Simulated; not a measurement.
# InHg2F5: from a guess to a relaxed structure, part 3 of 4

Aim: relax a trial structure of InHg2F5 and see where it ends.

DFT PBE, scalar-relativistic, plane waves, PAW. The steps go on from the part before.

### 4 Final relaxation

The end of the coarse run is made exact in the group found at a tolerance of 0.06 Å and reduced to its primitive cell.

input.yaml

```yaml
crystal:
  lattice:
    - [4.7261205822, 0.0, 0.0]
    - [0.0, 4.7261205822, 0.0]
    - [0.0, 0.0, 8.4585675819]
  atoms:
    - { symbol: In, position: [0.0, 0.0, 0.5] }
    - { symbol: Hg, position: [0.0, 0.0, 0.1869292767] }
    - { symbol: Hg, position: [0.0, 0.0, 0.8130707233] }
    - { symbol: F, position: [0.2544432922, 0.2544432922, 0.0] }
    - { symbol: F, position: [0.7455567078, 0.7455567078, 0.0] }
    - { symbol: F, position: [0.7455567078, 0.2544432922, 0.0] }
    - { symbol: F, position: [0.2544432922, 0.7455567078, 0.0] }
    - { symbol: F, position: [0.5, 0.5, 0.5] }
basis:
  ecutwfc: 420
kpoints:
  mp_grid: { grid: [8, 8, 6] }
hamiltonian:
  xc: pbe
scf:
  occupations: { method: gaussian, width: 0.1 }
output:
  forces: true
  stress: true
  eigenvalues: true
  write_density: true
  write_potential: true
  elf: true
  volumetric_format: npy
relax:
  adjacent_minimum: "off"
  f_tol: 0.01
  max_steps: 80
  cell: { stress_tol: 0.05 }
```

On the command line:

```bash
dft run input.yaml --threads 1 --pin off --max-ram 2560MiB --backend cpu --events-out ev --progress --plain --runs-dir out
```

Log:

```text
Warning: RAYON_NUM_THREADS=1 ignored (pool sized by the plan → 1); use --threads N
Engine: dft, aarch64-unknown-linux-gnu
Pseudopotentials: kind: paw
Pseudopotential: In, paw, valence charge 13, recommended cutoff 420 eV (normal), In.paw
Pseudopotential: Hg, paw, valence charge 20, recommended cutoff 420 eV (normal), Hg.paw
Pseudopotential: F, paw, valence charge 7, recommended cutoff 420 eV (normal), F.paw
Functional definition: PBE
  parameter kappa = 0.804
  parameter beta = 0.06672455060314922
  exchange = pbe_x(kappa = kappa, mu = beta*pi^2/3)
  correlation = pbe_c(beta = beta)
Crystal: 8 atoms, lattice volume = 188.932 Å³
Basis set: ecut = 420 eV, 3685 PW (Γ), exchange–correlation on 64×64×120 points (8 copies of the dense FFT grid, shifted against one another)
Bands: 53, of which v1, the nominal top of the filled ones, is band 44 counted from 1 (43 counted from 0)
Symmetry: 16 space group operations
Space group: P4/mmm (ITA 123), of the structure as read, at distance tolerance 5.7e-5 Å
k-points: 60 of 384
Non-local potential: In, projectors of the file, l = 0: 2, l = 1: 2, l = 2: 2, l = 3: 2
Non-local potential: Hg, projectors of the file, l = 0: 3, l = 1: 2, l = 2: 2, l = 3: 1
Non-local potential: F, projectors of the file, l = 0: 2, l = 1: 2, l = 2: 1
PAW form: soft (Blöchl's): semilocal exchange-correlation on the pseudo side does not see the compensation charge
PAW one-centre angular grid: In, 590 points (default); XC on 64 Gauss nodes
PAW one-centre angular grid: Hg, 590 points (default); XC on 64 Gauss nodes
PAW one-centre angular grid: F, 110 points (default); XC on 64 Gauss nodes
Initial density: superposition of atomic densities (neutral atoms: chi_scale 0, normalization atom), corrected by the library's trained network
Initial wavefunctions: pseudopotential atomic-orbital guess
Functional: x = pbe(κ = 0.804, μ = 0.2195149727645171), c = pbe(β = 0.06672455060314922)
SCF iter   1: F=—  HF=-37257.927895 eV  |F-HF|=—  |Δ(HF+E_count)|=         —  Δρ=2.84e-2  dr2=2.53e0  ethr=1.77e-3  ⟨swp⟩=6.3  Hψ=12244  notcnv=0  defer=15
preconditioner: auto → LDOS  [metal: Δε(μ)=0.002 eV  Ē_g=12.315 eV  σ=0.100 eV  W_gap=0.01  n_scr=46 (ndim 8)  ℏωp=22.9 eV  f_vac=0.313  D(μ)=8.55/eV (n_scr^D=66)  β→1.0]
SCF iter   2: F=—  HF=-37261.332347 eV  |F-HF|=—  |Δ(HF+E_count)|=    3.40e0  Δρ=1.57e-1  dr2=6.29e1  ethr=1.77e-3  ⟨swp⟩=3.0  Hψ=6268  notcnv=0  defer=144  recentre
SCF iter   3: F=—  HF=-37257.794574 eV  |F-HF|=—  |Δ(HF+E_count)|=    3.54e0  Δρ=1.86e-2  dr2=1.07e0  ethr=1.77e-3  ⟨swp⟩=3.0  Hψ=6184  notcnv=0  defer=71
SCF iter   4: F=—  HF=-37257.709679 eV  |F-HF|=—  |Δ(HF+E_count)|=   8.49e-2  Δρ=6.27e-3  dr2=1.09e-1  ethr=1.21e-3  ⟨swp⟩=1.9  Hψ=3804  notcnv=0  defer=157
SCF iter   5: F=—  HF=-37257.699352 eV  |F-HF|=—  |Δ(HF+E_count)|=   1.03e-2  Δρ=5.90e-3  dr2=1.12e-1  ethr=1.24e-4  ⟨swp⟩=1.7  Hψ=3197  notcnv=0  defer=157
SCF iter   6: F=—  HF=-37257.694410 eV  |F-HF|=—  |Δ(HF+E_count)|=   4.94e-3  Δρ=1.87e-3  dr2=1.02e-2  ethr=1.24e-4  ⟨swp⟩=1.0  Hψ=3520  notcnv=0  defer=157
SCF iter   7: F=—  HF=-37257.693653 eV  |F-HF|=—  |Δ(HF+E_count)|=   7.57e-4  Δρ=2.88e-4  dr2=2.25e-4  ethr=1.16e-5  ⟨swp⟩=1.0  Hψ=3056  notcnv=0  defer=157
SCF iter   8: F=—  HF=-37257.693648 eV  |F-HF|=—  |Δ(HF+E_count)|=   5.52e-6  Δρ=8.33e-5  dr2=1.48e-5  ethr=2.56e-7  ⟨swp⟩=2.0  Hψ=3699  notcnv=0  defer=157
SCF iter   9: F=—  HF=-37257.693002 eV  |F-HF|=—  |Δ(HF+E_count)|=   6.46e-4  Δρ=3.61e-5  dr2=2.67e-6  ethr=1.68e-8  ⟨swp⟩=2.0  Hψ=5193  notcnv=0  defer=157
SCF iter  10: F=—  HF=-37257.693002 eV  |F-HF|=—  |Δ(HF+E_count)|=   1.61e-7  Δρ=2.98e-5  dr2=2.74e-6  ethr=3.03e-9  ⟨swp⟩=2.3  Hψ=4506  notcnv=0  defer=157
SCF iter  11: F=—  HF=-37257.693002 eV  |F-HF|=—  |Δ(HF+E_count)|=   1.46e-7  Δρ=1.01e-5  dr2=3.07e-7  ethr=3.03e-9  ⟨swp⟩=1.0  Hψ=3023  notcnv=0  defer=157
SCF iter  12: F=-37257.693002 eV  HF=-37257.693002 eV  |F-HF|=1.14e-9  |Δ(HF+E_count)|=   8.74e-9  Δρ=1.66e-6  dr2=4.41e-9  ethr=1.14e-10  ⟨swp⟩=14.4  Hψ=21077  notcnv=0
SCF 1 converged in 12 iterations: F = -37257.693002 eV  dr2 = 4.41e-9
relax step   1: F+E_penalty+E_count = -37257.69300181 eV  Δ(F+E_penalty+E_count) = +0.000e0 eV  max|allowed force component| = 1.672e-1 eV/Å  Δτ_max = 0.0000 Å  P = +0.282 GPa  Ω = 188.932 Å³  (12 SCF iters, dr2 threshold 1.00e-7 eV, accepted)
Crystal: 8 atoms, lattice volume = 189.453 Å³
Initial density: handed on by an earlier stage of this run
Initial wavefunctions: those handed on with the density
iter 1 solved again at ethr=1.07e-4 eV; its pass at ethr=3.10e-3 eV (dr2=9.46e-2 eV) is discarded
SCF iter   1: F=—  HF=-37257.700795 eV  |F-HF|=—  |Δ(HF+E_count)|=         —  Δρ=5.40e-3  dr2=9.41e-2  ethr=1.07e-4  ⟨swp⟩=1.3  Hψ=10234  notcnv=0
preconditioner: auto → LDOS  [metal: Δε(μ)=0.002 eV  Ē_g=12.304 eV  σ=0.100 eV  W_gap=0.01  n_scr=46 (ndim 8)  ℏωp=22.9 eV  f_vac=0.319  D(μ)=11.22/eV (n_scr^D=116)  β→1.0]
SCF iter   2: F=—  HF=-37257.691236 eV  |F-HF|=—  |Δ(HF+E_count)|=   9.56e-3  Δρ=2.24e-3  dr2=8.09e-3  ethr=1.07e-4  ⟨swp⟩=2.0  Hψ=4130  notcnv=0
SCF iter   3: F=—  HF=-37257.694253 eV  |F-HF|=—  |Δ(HF+E_count)|=   3.02e-3  Δρ=8.46e-4  dr2=2.68e-3  ethr=9.19e-6  ⟨swp⟩=2.0  Hψ=6208  notcnv=0
SCF iter   4: F=—  HF=-37257.695298 eV  |F-HF|=—  |Δ(HF+E_count)|=   1.04e-3  Δρ=2.81e-4  dr2=1.25e-4  ethr=3.04e-6  ⟨swp⟩=2.2  Hψ=4404  notcnv=0
SCF iter   5: F=—  HF=-37257.694998 eV  |F-HF|=—  |Δ(HF+E_count)|=   2.99e-4  Δρ=7.28e-5  dr2=1.13e-5  ethr=1.42e-7  ⟨swp⟩=2.0  Hψ=4667  notcnv=0
SCF iter   6: F=—  HF=-37257.694997 eV  |F-HF|=—  |Δ(HF+E_count)|=   1.18e-6  Δρ=3.55e-5  dr2=2.23e-6  ethr=1.28e-8  ⟨swp⟩=2.0  Hψ=3928  notcnv=0
SCF iter   7: F=-37257.694999 eV  HF=-37257.694999 eV  |F-HF|=1.82e-7  |Δ(HF+E_count)|=   1.90e-6  Δρ=1.64e-5  dr2=5.72e-7  ethr=9.09e-10  ⟨swp⟩=11.0  Hψ=23235  notcnv=0
SCF 2 converged in 7 iterations: F = -37257.694999 eV  dr2 = 5.72e-7
relax step   2: F+E_penalty+E_count = -37257.69499940 eV  Δ(F+E_penalty+E_count) = -1.998e-3 eV  max|allowed force component| = 4.061e-2 eV/Å  Δτ_max = 0.0100 Å  P = -0.006 GPa  Ω = 189.453 Å³  energy of the carried Pulay correction = -1.139e-3 eV  (7 SCF iters, dr2 threshold 8.00e-7 eV, accepted)
Crystal: 8 atoms, lattice volume = 189.043 Å³
iter 1 solved again at ethr=1.78e-4 eV; its pass at ethr=3.10e-3 eV (dr2=1.57e-1 eV) is discarded
SCF iter   1: F=—  HF=-37257.705326 eV  |F-HF|=—  |Δ(HF+E_count)|=         —  Δρ=6.68e-3  dr2=1.56e-1  ethr=1.78e-4  ⟨swp⟩=1.8  Hψ=10013  notcnv=0
preconditioner: auto → LDOS  [metal: Δε(μ)=0.008 eV  Ē_g=12.315 eV  σ=0.100 eV  W_gap=0.04  n_scr=46 (ndim 8)  ℏωp=22.9 eV  f_vac=0.317  D(μ)=11.21/eV (n_scr^D=116)  β→1.0]
SCF iter   2: F=—  HF=-37257.689507 eV  |F-HF|=—  |Δ(HF+E_count)|=   1.58e-2  Δρ=2.42e-3  dr2=9.31e-3  ethr=1.78e-4  ⟨swp⟩=2.0  Hψ=3655  notcnv=0
SCF iter   3: F=—  HF=-37257.696754 eV  |F-HF|=—  |Δ(HF+E_count)|=   7.25e-3  Δρ=1.00e-3  dr2=4.25e-3  ethr=1.06e-5  ⟨swp⟩=2.0  Hψ=5279  notcnv=0
SCF iter   4: F=—  HF=-37257.697192 eV  |F-HF|=—  |Δ(HF+E_count)|=   4.38e-4  Δρ=3.25e-4  dr2=1.78e-4  ethr=4.83e-6  ⟨swp⟩=2.0  Hψ=3915  notcnv=0
SCF iter   5: F=—  HF=-37257.697460 eV  |F-HF|=—  |Δ(HF+E_count)|=   2.67e-4  Δρ=1.05e-4  dr2=2.31e-5  ethr=2.02e-7  ⟨swp⟩=2.0  Hψ=4703  notcnv=0
SCF iter   6: F=—  HF=-37257.696757 eV  |F-HF|=—  |Δ(HF+E_count)|=   7.03e-4  Δρ=5.78e-5  dr2=6.17e-6  ethr=2.63e-8  ⟨swp⟩=2.0  Hψ=5351  notcnv=0
SCF iter   7: F=—  HF=-37257.696765 eV  |F-HF|=—  |Δ(HF+E_count)|=   8.19e-6  Δρ=3.04e-5  dr2=2.01e-6  ethr=7.01e-9  ⟨swp⟩=2.1  Hψ=4933  notcnv=0
SCF iter   8: F=-37257.696767 eV  HF=-37257.696767 eV  |F-HF|=1.13e-7  |Δ(HF+E_count)|=   2.18e-6  Δρ=5.36e-6  dr2=4.00e-8  ethr=1.17e-10  ⟨swp⟩=7.4  Hψ=21644  notcnv=0
SCF 3 converged in 8 iterations: F = -37257.696767 eV  dr2 = 4.00e-8
relax step   3: F+E_penalty+E_count = -37257.69676749 eV  Δ(F+E_penalty+E_count) = -1.768e-3 eV  max|allowed force component| = 4.576e-3 eV/Å  Δτ_max = 0.0060 Å  P = -0.068 GPa  Ω = 189.043 Å³  energy of the carried Pulay correction = -2.412e-4 eV  (8 SCF iters, dr2 threshold 1.03e-7 eV, accepted)
[... 14 lines left out ...]
relax step   4: F+E_penalty+E_count = -37257.69980416 eV  Δ(F+E_penalty+E_count) = -3.037e-3 eV  max|allowed force component| = 6.818e-3 eV/Å  Δτ_max = 0.0062 Å  P = -0.016 GPa  Ω = 187.900 Å³  energy of the carried Pulay correction = +2.269e-3 eV  (9 SCF iters, dr2 threshold 2.55e-8 eV, accepted)
[... 13 lines left out ...]
relax step   5: F+E_penalty+E_count = -37257.69791731 eV  Δ(F+E_penalty+E_count) = +1.887e-3 eV  max|allowed force component| = 6.792e-3 eV/Å  Δτ_max = 0.0000 Å  P = -0.035 GPa  Ω = 187.900 Å³  stress off target by 6.65e-2 GPa  SCF on the basis re-selected at this cell (its energy is not comparable with the rows above)  (8 SCF iters)
[... 15 lines left out ...]
relax step   6: F+E_penalty+E_count = -37257.69943575 eV  Δ(F+E_penalty+E_count) = -1.518e-3 eV  max|allowed force component| = 4.942e-3 eV/Å  Δτ_max = 0.0043 Å  P = -0.003 GPa  Ω = 187.286 Å³  energy of the carried Pulay correction = +1.325e-3 eV  (9 SCF iters, dr2 threshold 1.11e-8 eV, accepted)
iter 1 solved again at ethr=9.88e-7 eV; its pass at ethr=3.10e-3 eV (dr2=8.69e-4 eV) is discarded
SCF iter   1: F=—  HF=-37257.698955 eV  |F-HF|=—  |Δ(HF+E_count)|=         —  Δρ=4.05e-5  dr2=1.61e-6  ethr=9.88e-7  ⟨swp⟩=3.0  Hψ=19735  notcnv=0
eigensolver tolerance schedule: the retry pair's looser diagonalisation over-reported the residual by 539.94 of it (diagonalisation noise at 0.21 of the residual, at the tolerance the schedule requests for it); recorded, not acted on — ethr = c·dr2/N_el stays at c = 1.0e-1
preconditioner: auto → LDOS  [metal: Δε(μ)=0.005 eV  Ē_g=12.333 eV  σ=0.100 eV  W_gap=0.03  n_scr=46 (ndim 8)  ℏωp=23.0 eV  f_vac=0.312  D(μ)=11.05/eV (n_scr^D=116)  β→1.0]
SCF iter   2: F=—  HF=-37257.698211 eV  |F-HF|=—  |Δ(HF+E_count)|=   7.44e-4  Δρ=1.95e-5  dr2=4.27e-7  ethr=1.83e-9  ⟨swp⟩=2.1  Hψ=5714  notcnv=0
SCF iter   3: F=—  HF=-37257.698212 eV  |F-HF|=—  |Δ(HF+E_count)|=   3.24e-7  Δρ=7.17e-6  dr2=9.37e-8  ethr=4.86e-10  ⟨swp⟩=2.0  Hψ=4336  notcnv=0
SCF iter   4: F=—  HF=-37257.698212 eV  |F-HF|=—  |Δ(HF+E_count)|=   7.31e-8  Δρ=3.64e-6  dr2=4.28e-8  ethr=1.06e-10  ⟨swp⟩=2.3  Hψ=4607  notcnv=0
SCF iter   5: F=—  HF=-37257.698212 eV  |F-HF|=—  |Δ(HF+E_count)|=   4.21e-9  Δρ=1.25e-6  dr2=4.13e-9  ethr=4.86e-11  ⟨swp⟩=2.1  Hψ=3695  notcnv=0
SCF iter   6: F=—  HF=-37257.698212 eV  |F-HF|=—  |Δ(HF+E_count)|=   1.14e-9  Δρ=4.48e-7  dr2=5.29e-10  ethr=4.69e-12  ⟨swp⟩=2.4  Hψ=4630  notcnv=0
SCF iter   7: F=-37257.698212 eV  HF=-37257.698212 eV  |F-HF|=2.91e-11  |Δ(HF+E_count)|=  4.07e-10  Δρ=1.15e-7  dr2=3.11e-11  ethr=1.00e-12  ⟨swp⟩=5.2  Hψ=14846  notcnv=0
SCF 7 converged in 7 iterations: F = -37257.698212 eV  dr2 = 3.11e-11
relax step   7: F+E_penalty+E_count = -37257.69821188 eV  Δ(F+E_penalty+E_count) = +1.224e-3 eV  max|allowed force component| = 4.946e-3 eV/Å  Δτ_max = 0.0000 Å  P = -0.010 GPa  Ω = 187.286 Å³  stress off target by 1.50e-2 GPa  SCF on the basis re-selected at this cell (its energy is not comparable with the rows above)  (7 SCF iters)
basis re-selected at this cell: Δ(F+E_penalty+E_count) = +1.224e-3 eV, ΔP = -0.008 GPa vs the last step (what re-selecting the basis moved, of the pressure what is left beyond the Pulay correction that the steps carried, after the strain that the cell walked since its last selection, with what the two solves' SCF thresholds leave and, on support functions, any second-order correction that the steps lacked; it is no measure of the basis error at this ecutwfc). This SCF's stress stands 1.50e-2 GPa from its target on what of the cell is left free (relax.cell.stress_tol is 5.00e-2 GPa) and its largest allowed force component is 4.95e-3 eV/Å (relax.f_tol is 1.00e-2 eV/Å): within both
SCF converged after 7 iterations
Free energy (F): -37257.698212 eV
Harris-Foulkes:  -37257.698212 eV  (|F-HF|=2.91e-11)
Internal energy: -37257.642978 eV  (E = F + TS)
E sigma→0 (E₀):  -37257.670595 eV
Entropy (-TS):   -0.055234 eV (-6.904 meV/atom)
Fermi energy:    2.116098 eV
--- Per-component energies (eV) ---
  E_band       = -1491.889962
  E_kinetic    = 2461.764683
  E_local      = -13956.764826  (includes V_loc(G=0)·N_el)
  E_nonlocal   = 883.243212
  E_hartree    = 5874.534922
  E_xc         = -1046.512095
  E_vxc        = -1123.120496  (∫ρ·V_xc dr)
  E_paw        = -25039.894582  (= ΣΔE_a)
  E_vpaw       = -1506.094612  (= ΣTr[D̂ρ^β])
  E_aug_tail   = 0.012264  (compensation charges beyond the density's cutoff)
  E_ewald      = -6434.026556
  E_smearing   = -0.055234  (= −TS)
  E_closure    = 0.000000  (closes the sum)
  Σ components = -37257.698212   (vs F -37257.698212, Δ=0.00e0)
--- Forces (eV/Å), atoms counted from 1 ---
  atom   1  In     0.00000000     0.00000000     0.00000000
  atom   2  Hg     0.00000000     0.00000000     0.00104089
  atom   3  Hg     0.00000000     0.00000000    -0.00104089
  atom   4  F      0.00494582     0.00494582     0.00000000
  atom   5  F     -0.00494582    -0.00494582     0.00000000
  atom   6  F     -0.00494582     0.00494582     0.00000000
  atom   7  F      0.00494582    -0.00494582     0.00000000
  atom   8  F      0.00000000     0.00000000     0.00000000
  max |Σ_I F_I| component: 3.47e-18 eV/Å
--- Stress (GPa, compression-positive) ---
       -0.015029      -0.000000       0.000000
       -0.000000      -0.015029       0.000000
        0.000000       0.000000      -0.000734
  P = ⅓ Tr σ = -0.0103 GPa (-0.103 kbar)
--- Band table (eV; the first three rows and the last of 60) ---
  k-point 0: bands = ["-110.6619", "-110.6617", "-59.2592", "-59.2499", "-59.0814", "-59.0814", "-59.0806", "-59.0806", "-19.2541", "-18.3932", "-18.3932", "-17.6557", "-16.8482", "-11.7141", "-11.6590", "-11.6298", "-11.5892", "-11.5892", "-4.1735", "-3.1290", "-3.1290", "-2.9047", "-2.9047", "-2.8615", "-2.7926", "-2.7569", "-2.4126", "-2.3240", "-2.0938", "-1.8950", "-1.3534", "-0.9353", "-0.1286", "-0.1286", "0.4882", "0.4882", "1.3694", "1.4220", "1.4294", "1.4294", "2.0262", "2.0262", "2.2262", "2.2422", "2.4326", "4.3428", "7.0236", "7.0236", "9.7439", "10.6354", "10.7033", "10.7789", "10.7789"]
  k-point 1: bands = ["-110.6619", "-110.6617", "-59.2591", "-59.2500", "-59.0814", "-59.0814", "-59.0806", "-59.0806", "-19.2541", "-18.3932", "-18.3932", "-17.6557", "-16.8482", "-11.7136", "-11.6590", "-11.6298", "-11.5892", "-11.5892", "-4.1474", "-3.1197", "-3.1197", "-2.9154", "-2.9154", "-2.9029", "-2.8616", "-2.7567", "-2.4125", "-2.3242", "-2.2473", "-1.7654", "-1.1380", "-0.9353", "-0.1204", "-0.1204", "0.4772", "0.4772", "1.3147", "1.3697", "1.4329", "1.4329", "2.0270", "2.0270", "2.0966", "2.2422", "2.4326", "4.5977", "7.0444", "7.0444", "9.2575", "10.5777", "10.5777", "10.6315", "10.7279"]
  k-point 2: bands = ["-110.6619", "-110.6617", "-59.2590", "-59.2501", "-59.0814", "-59.0814", "-59.0806", "-59.0806", "-19.2540", "-18.3932", "-18.3932", "-17.6557", "-16.8482", "-11.7126", "-11.6590", "-11.6298", "-11.5892", "-11.5892", "-4.0843", "-3.1250", "-3.0974", "-3.0974", "-2.9403", "-2.9403", "-2.8617", "-2.7564", "-2.4123", "-2.3279", "-2.3245", "-1.7183", "-0.9352", "-0.6603", "-0.1035", "-0.1035", "0.4545", "0.4545", "0.9782", "1.3695", "1.4397", "1.4397", "1.9455", "2.0285", "2.0285", "2.2422", "2.4326", "5.1086", "7.0877", "7.0877", "8.4685", "10.2898", "10.2898", "10.6238", "10.6692"]
  k-point 59: bands = ["-110.6619", "-110.6617", "-59.2589", "-59.2502", "-59.0814", "-59.0814", "-59.0806", "-59.0806", "-18.5270", "-18.4568", "-18.4568", "-18.4136", "-16.8441", "-11.7095", "-11.6449", "-11.6304", "-11.5918", "-11.5918", "-3.6597", "-3.1171", "-2.9893", "-2.9893", "-2.9512", "-2.9512", "-2.8959", "-2.4871", "-2.4304", "-2.3218", "-1.6485", "-0.6241", "0.1480", "0.1901", "0.2613", "0.2613", "0.3296", "0.3296", "0.6700", "0.7807", "0.8923", "0.8923", "0.9447", "1.2355", "1.2355", "1.7118", "1.7724", "5.7822", "5.7822", "5.9221", "8.0834", "8.0834", "9.1091", "10.5303", "10.5303"]
--- Relaxed structure (5 steps of the walk, 5 accepted, 2 SCFs on fresh bases) ---
  F+E_penalty+E_count = -37257.69821188 eV   max|allowed force component| = 4.946e-3 eV/Å   (the final SCF, on the basis selected at the relaxed cell)
  cell:  # Å, volume = 187.2856 Å³
    - [4.687412613623388, 2.3794015281733993e-34, 0.0]
    - [2.3794015281733993e-34, 4.687412613623388, 0.0]
    - [0.0, 0.0, 8.52389525793737]
  atoms:
    - { symbol: In, position: [3.297716585602689e-20, 1.4337898198272482e-20, 0.5] }
    - { symbol: Hg, position: [3.297716585602665e-20, 1.4337898198272503e-20, 0.19006622471918877] }
    - { symbol: Hg, position: [3.2977165856026644e-20, 1.4337898198272546e-20, 0.8099337752808113] }
    - { symbol: F, position: [0.25482783605203063, 0.25482783605203063, 1.2817798781977295e-20] }
    - { symbol: F, position: [0.7451721639479696, 0.7451721639479696, 1.2817798781977295e-20] }
    - { symbol: F, position: [0.7451721639479696, 0.25482783605203063, 1.2817798781977295e-20] }
    - { symbol: F, position: [0.25482783605203063, 0.7451721639479696, 1.2817798781977295e-20] }
    - { symbol: F, position: [0.5, 0.5, 0.5] }
```

Wall time 10 min (1 thread of Arm Neoverse N1, shared host); peak memory 0.7 GiB.

Relaxation path:

| step | E - E(step 1) (eV/cell) | largest force component (eV/Å) | pressure (GPa) | volume (Å³) |
| --- | --- | --- | --- | --- |
| 1 | 0.0000 | 0.1672 | 0.28 | 188.93 |
| 2 | -0.0020 | 0.0406 | -0.01 | 189.45 |
| 3 | -0.0038 | 0.0046 | -0.07 | 189.04 |
| 4 | -0.0068 | 0.0068 | -0.02 | 187.90 |
| 5 | -0.0049 | 0.0068 | -0.04 | 187.90 |
| 6 | -0.0064 | 0.0049 | 0.00 | 187.29 |
| 7 | -0.0052 | 0.0049 | -0.01 | 187.29 |

Step 1 is the start. Steps 5, 7 each repeat the geometry before them on a plane-wave basis chosen anew, so the energy can jump there without any move.

|  | before | after | change |
| --- | --- | --- | --- |
| a (Å) | 4.726 | 4.687 | -0.8 % |
| b (Å) | 4.726 | 4.687 | -0.8 % |
| c (Å) | 8.459 | 8.524 | +0.8 % |
| volume (Å³/atom) | 23.62 | 23.41 | -0.9 % |
| shortest distance (Å) | 2.321 | 2.298 | -1.0 % |
| space group (0.01 Å) | P4/mmm | P4/mmm | same |

The run keeps the 16 symmetry operations of the start, so it could not have lowered the symmetry.

Density in a lattice plane of the grid's cell (edges 4.69 and 8.52 Å, at 0.000 of the third edge), which holds In and Hg.

Ten even steps from ' ' (0.01 e/Å³) to '@' (16.48 e/Å³):
```
                            
....                      ..
##++..                  ..++
@@**::                  ::**
==--..                  ..--
                            
                            
                            
--::                      ::
##==..                  ..==
--::                      ::
                            
                            
                            
==--..                  ..--
@@**::                  ::**
##++..                  ..++
....                      ..
                            
                            
```
Columns run along the first of these edges and rows up along the second, over one cell in 14 and 20 even steps from the bottom left corner. Atoms in the plane (fractional): In at (0.00, 0.50), Hg at (0.00, 0.19), Hg at (0.00, 0.81).

ELF in the same plane.

Ten even steps from ' ' (0.00) to '@' (0.76):
```
::....                  ....
++++--..              ..--++
%%##**--..          ..--**##
@@##**==--..      ..--==**##
##**++==--::      ::--==++**
========--::      ::--======
====++==--..      ..--==++==
----------..      ..--------
  ..----::..      ..::----..
    ::--::..      ..::--::  
  ..----::..      ..::----..
----------..      ..--------
====++==--..      ..--==++==
========--::      ::--======
##**++==--::      ::--==++**
@@##**==--..      ..--==**##
%%##**--..          ..--**##
++++--..              ..--++
::....                  ....
                            
```
Columns run along the first of these edges and rows up along the second, over one cell in 14 and 20 even steps from the bottom left corner. Atoms in the plane (fractional): In at (0.00, 0.50), Hg at (0.00, 0.19), Hg at (0.00, 0.81).

Both are smooth fields of the valence electrons: close to the nuclei they are not physical.

The highest ELF values outside the cores: 0.82 in the shell around F, 0.6 Å from F.

(Continued in part 4 of 4.)
